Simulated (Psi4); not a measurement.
**BH3Br− (SMILES [BH3-]Br): CAM-B3LYP/def2-TZVP**

What is the vertical ionisation energy of BH3Br− at CAM-B3LYP/def2-TZVP? The job is set up through a Python script.

Program for the calculation: Psi4 1.11.

1 further run of the same task is left out (set aside as unsound or not needed).

### 1 The system as given

BH3Br− has 5 atoms, charge -1, and is taken as a singlet. SMILES: `[BH3-]Br`. The shape is that of a GFN2-xTB optimisation.

Bond lengths: B1–Br2 2.026 Å, B1–H3 1.211 Å, B1–H4 1.211 Å, B1–H5 1.211 Å. Angles: Br2–B1–H3 107.6°, Br2–B1–H4 107.5°, Br2–B1–H5 107.6°, H3–B1–H4 111.3°, H3–B1–H5 111.3°, H4–B1–H5 111.3°.

### 2 Energy and gradient at CAM-B3LYP/def2-TZVP

run.py reads:

```python
import psi4

psi4.set_memory(1600000000)
psi4.set_num_threads(1)
psi4.core.set_output_file('output.dat', False)

m = psi4.geometry("""
-1 1
B      0.105540    -0.047320     0.145720
Br    -1.044180     0.467760    -1.441330
H      1.234050    -0.217200    -0.260310
H     -0.352540    -1.066680     0.613040
H      0.057130     0.863440     0.942890
symmetry c1
no_reorient
no_com
""")

psi4.set_options({
    'reference': 'rks',
    'puream': True,
    'e_convergence': 1e-09,
    'd_convergence': 1e-08,
    'scf_type': 'pk',
    'dft_radial_points': 99,
    'dft_spherical_points': 590,
})

E, wfn = psi4.gradient("cam-b3lyp/def2-TZVP", return_wfn=True)
psi4.oeprop(wfn, "QUADRUPOLE", "MULLIKEN_CHARGES", "DIPOLE", title="CAM-B3LYP")
print('gradient / Eh bohr^-1')
print(E.np.round(6))
print(f'energy = {wfn.energy():.10f} Eh')
for k, v in sorted(psi4.core.scalar_variables().items()):
    print(f'{k:45s} {v:18.10f}')
```

Started as:

```bash
$ python run.py
```

output.dat:

```text
[...]
  Running in c1 symmetry.
[...]
  Nuclear repulsion =   73.969301079071656
[...]
  Multiplicity = 1
[...]
  Nalpha       = 22
  Nbeta        = 22
[...]
    Number of basis functions: 97
[...]
   @RKS iter   1: -2600.57354684996790   -1.58518e+00   1.57198e-02 DIIS/ADIIS
[...]
   @RKS iter  10: -2600.99841799077876   -8.18545e-12   3.95176e-09 DIIS
[...]
    Orbital Energies [Eh]
    ---------------------
    Doubly Occupied:
       1A   -482.680264     2A    -62.323385     3A    -56.139990
       4A    -56.138383     5A    -56.138383     6A     -8.525879
       7A     -6.576035     8A     -6.353202     9A     -6.348093
      10A     -6.348093    11A     -2.470482    12A     -2.468869
      13A     -2.468869    14A     -2.464766    15A     -2.464766
      16A     -0.623813    17A     -0.362256    18A     -0.197244
      19A     -0.197213    20A     -0.177084    21A     -0.113640
      22A     -0.113630
[...]
  @RKS Final Energy: -2600.99841799077876
   => Energetics <=
    Nuclear Repulsion Energy =             73.9693010790716556
    One-Electron Energy =               -3774.6637234714185070
    Two-Electron Energy =                1174.9774731666575462
    DFT Exchange-Correlation Energy =     -75.2814687650892864
    Empirical Dispersion Energy =           0.0000000000000000
    VV10 Nonlocal Energy =                  0.0000000000000000
    Total Energy =                      -2600.9984179907787620
[...]
  -Total Gradient:
     Atom            X                  Y                   Z
    ------   -----------------  -----------------  -----------------
       1       -0.012007981706     0.005372233118    -0.016579164095
       2        0.012406921802    -0.005563668669     0.017135338858
       3       -0.001365898448     0.000175435326     0.000753173331
       4        0.000745085394     0.001287481436    -0.000434551416
       5        0.000223331202    -0.001272185963    -0.000872802159
[...]
 Multipole Moments:
 ------------------------------------------------------------------------------------
     Multipole            Electronic (a.u.)      Nuclear  (a.u.)        Total (a.u.)
 ------------------------------------------------------------------------------------
 L = 1.  Multiply by 2.5417464519 to convert [e a0] to [Debye]
 Dipole X            :         66.9919056          -66.2915169            0.7003887
 Dipole Y            :        -30.0099600           29.6962146           -0.3137454
 Dipole Z            :         92.4716950          -91.5049421            0.9667530
 Magnitude           :                                                    1.2343386
 L = 2.  Multiply by 1.3450342976 to convert [e a0^2] to [Debye ang]
 Quadrupole XX       :       -168.6180047          142.3677725          -26.2502322
 Quadrupole XY       :         61.4514574          -60.5742872            0.8771702
[...]
  Mulliken Charges: (a.u.)
   Center  Symbol    Alpha    Beta     Spin     Total
       1     B     2.60298  2.60298  0.00000 -0.20597
       2    BR    17.72495 17.72495  0.00000 -0.44991
       3     H     0.55735  0.55735  0.00000 -0.11471
       4     H     0.55735  0.55735  0.00000 -0.11471
       5     H     0.55736  0.55736  0.00000 -0.11471
   Total alpha = 22.00000, Total beta = 22.00000, Total charge = -1.00000
```

On the terminal:

```text
gradient / Eh bohr^-1
[[-0.012008  0.005372 -0.016579]
 [ 0.012407 -0.005564  0.017135]
 [-0.001366  0.000175  0.000753]
 [ 0.000745  0.001287 -0.000435]
 [ 0.000223 -0.001272 -0.000873]]
energy = -2600.9984179908 Eh
CURRENT ENERGY                                  -2600.9984179908
CURRENT REFERENCE ENERGY                        -2600.9984179908
DD SOLVATION ENERGY                                 0.0000000000
DFT FUNCTIONAL TOTAL ENERGY                     -2600.9984179908
DFT TOTAL ENERGY                                -2600.9984179908
DFT VV10 ENERGY                                     0.0000000000
DFT XC ENERGY                                     -75.2814687651
GRID ELECTRONS ALPHA                               21.9999999615
GRID ELECTRONS BETA                                21.9999999615
GRID ELECTRONS TOTAL                               43.9999999230
NUCLEAR REPULSION ENERGY                           73.9693010791
ONE-ELECTRON ENERGY                             -3774.6637234714
PCM POLARIZATION ENERGY                             0.0000000000
PE ENERGY                                           0.0000000000
SCF ITERATION ENERGY                            -2600.9984179908
SCF ITERATIONS                                     10.0000000000
SCF TOTAL ENERGY                                -2600.9984179908
TWO-ELECTRON ENERGY                              1174.9774731667
XC GRID RADIAL POINTS                              99.0000000000
XC GRID SPHERICAL POINTS                          590.0000000000
XC GRID TOTAL POINTS                           278626.0000000000
```

Run time: 20 s. Hardware: 1 thread of Intel Xeon 6975P-C (Granite Rapids), shared host; peak memory 0.84 GiB.

### 3 Doublet neutral BH3Br at the same level

job.py reads:

```python
import psi4

psi4.set_memory('1600 MB')
psi4.set_num_threads(1)
psi4.core.set_output_file('run.log', False)

molecule = psi4.geometry("""
0 2
B      0.19944170    -0.08942184     0.27537089
Br    -1.97321422     0.88393829    -2.72371896
H      2.33201652    -0.41044851    -0.49191461
H     -0.66620405    -2.01573306     1.15847770
H      0.10796005     1.63166513     1.78180387
units bohr
symmetry c1
""")

options = {'basis': 'def2-TZVP', 'reference': 'uks', 'puream': True, 'e_convergence': 1e-09, 'd_convergence': 1e-08, 'scf_type': 'pk', 'dft_radial_points': 99, 'dft_spherical_points': 590, 'maxiter': 200}
psi4.set_options(options)

energy_value, wavefunction = psi4.gradient('cam-b3lyp', molecule=molecule, return_wfn=True)
print('gradient / Eh bohr^-1')
print(energy_value.np.round(6))
print(f'energy = {wavefunction.energy():.10f} Eh')
for k, v in sorted(psi4.core.scalar_variables().items()):
    print(f'{k:45s} {v:18.10f}')
```

Started as:

```bash
$ python job.py
```

run.log:

```text
[...]
  Running in c1 symmetry.
[...]
  Nuclear repulsion =   73.969301091074627
[...]
  Multiplicity = 2
[...]
  Nalpha       = 22
  Nbeta        = 21
[...]
    Number of basis functions: 97
[...]
   @UKS iter   1: -2600.55207084027779   -1.56370e+00   1.44342e-02 ADIIS/DIIS
[...]
   @UKS iter  29: -2600.84436648462088    1.36424e-12   4.21293e-09 DIIS
[...]
   @S^2 Observed:                7.559625579E-01
[...]
    Orbital Energies [Eh]
    ---------------------
    Alpha Occupied:
       1A   -482.981758     2A    -62.622743     3A    -56.442031
       4A    -56.438170     5A    -56.436423     6A     -8.824980
       7A     -6.818248     8A     -6.657467     9A     -6.647474
      10A     -6.642055    11A     -2.773152    12A     -2.771613
      13A     -2.767302    14A     -2.760292    15A     -2.759930
      16A     -0.912955    17A     -0.613368    18A     -0.471272
      19A     -0.444576    20A     -0.434018    21A     -0.397793
      22A     -0.363643
    Alpha Virtual:
      23A      0.064649    24A      0.082699    25A      0.130085
[...]
  @UKS Final Energy: -2600.84436648462088
   => Energetics <=
    Nuclear Repulsion Energy =             73.9693010910746267
    One-Electron Energy =               -3762.4777124290003485
    Two-Electron Energy =                1162.7628445036450557
    DFT Exchange-Correlation Energy =     -75.0987996503406094
    Empirical Dispersion Energy =           0.0000000000000000
    VV10 Nonlocal Energy =                  0.0000000000000000
    Total Energy =                      -2600.8443664846213323
[...]
 Multipole Moments:
 ------------------------------------------------------------------------------------
     Multipole            Electronic (a.u.)      Nuclear  (a.u.)        Total (a.u.)
 ------------------------------------------------------------------------------------
 L = 1.  Multiply by 2.5417464519 to convert [e a0] to [Debye]
 Dipole X            :         -4.1075407            3.9044654           -0.2030753
 Dipole Y            :          1.9923570           -1.7490294            0.2433276
 Dipole Z            :         -5.8055148            5.3894792           -0.4160356
 Magnitude           :                                                    0.5230043
[...]
  -Total Gradient:
     Atom            X                  Y                   Z
    ------   -----------------  -----------------  -----------------
       1        0.020325443461     0.029080651475    -0.005953202191
       2       -0.008595747718    -0.000634137388    -0.007867867052
       3       -0.005291099608    -0.011097574155     0.003976727861
       4       -0.000626302889    -0.006766941231     0.005349739230
       5       -0.005810821412    -0.010582705239     0.004496612849
[...]
```

On the terminal:

```text
gradient / Eh bohr^-1
[[ 0.020325  0.029081 -0.005953]
 [-0.008596 -0.000634 -0.007868]
 [-0.005291 -0.011098  0.003977]
 [-0.000626 -0.006767  0.00535 ]
 [-0.005811 -0.010583  0.004497]]
energy = -2600.8443664846 Eh
CURRENT ENERGY                                  -2600.8443664846
CURRENT REFERENCE ENERGY                        -2600.8443664846
DD SOLVATION ENERGY                                 0.0000000000
DFT FUNCTIONAL TOTAL ENERGY                     -2600.8443664846
DFT TOTAL ENERGY                                -2600.8443664846
DFT VV10 ENERGY                                     0.0000000000
DFT XC ENERGY                                     -75.0987996503
GRID ELECTRONS ALPHA                               21.9999999623
GRID ELECTRONS BETA                                20.9999999609
GRID ELECTRONS TOTAL                               42.9999999232
NUCLEAR REPULSION ENERGY                           73.9693010911
ONE-ELECTRON ENERGY                             -3762.4777124290
PCM POLARIZATION ENERGY                             0.0000000000
PE ENERGY                                           0.0000000000
SCF ITERATION ENERGY                            -2600.8443664846
SCF ITERATIONS                                     29.0000000000
SCF TOTAL ENERGY                                -2600.8443664846
TWO-ELECTRON ENERGY                              1162.7628445036
XC GRID RADIAL POINTS                              99.0000000000
XC GRID SPHERICAL POINTS                          590.0000000000
XC GRID TOTAL POINTS                           278626.0000000000
```

It took 45 s on 1 thread of Intel Xeon 6975P-C (Granite Rapids), shared host; peak memory 0.84 GiB.

### 4 Summary of results

At CAM-B3LYP/def2-TZVP:

| quantity | value |
| --- | --- |
| singlet BH3Br−: total energy | -2600.99842 Eh |
| singlet BH3Br−: HOMO energy | -3.09 eV |
| singlet BH3Br−: LUMO energy | 6.92 eV |
| singlet BH3Br−: HOMO–LUMO gap (to an unbound level, set by the basis) | 10.02 eV |
| singlet BH3Br−: largest force on an atom | 1.125 eV/Å |
| doublet neutral BH3Br: total energy | -2600.84437 Eh |
| doublet neutral BH3Br: dipole moment | 1.33 D |
| doublet neutral BH3Br: HOMO energy (highest over α and β) | -9.64 eV |
| doublet neutral BH3Br: LUMO energy (lowest over α and β) | -5.31 eV |
| doublet neutral BH3Br: ⟨S²⟩ | 0.756 |
| doublet neutral BH3Br: largest force on an atom | 1.850 eV/Å |
| vertical detachment energy (to the doublet neutral) | 4.192 eV |

In words: The vertical ionisation energy comes to 4.19 eV (97 kcal/mol). The largest force (singlet BH3Br−) is 1.12 eV/Å: the shape isn't a stationary point for this species at this level. −ε(HOMO) before ionisation, 3.09 eV, is 1.10 eV below this ionisation energy. Mulliken charges (singlet BH3Br−) run from -0.45 on Br2 to -0.11 on H3; they depend strongly on the basis.
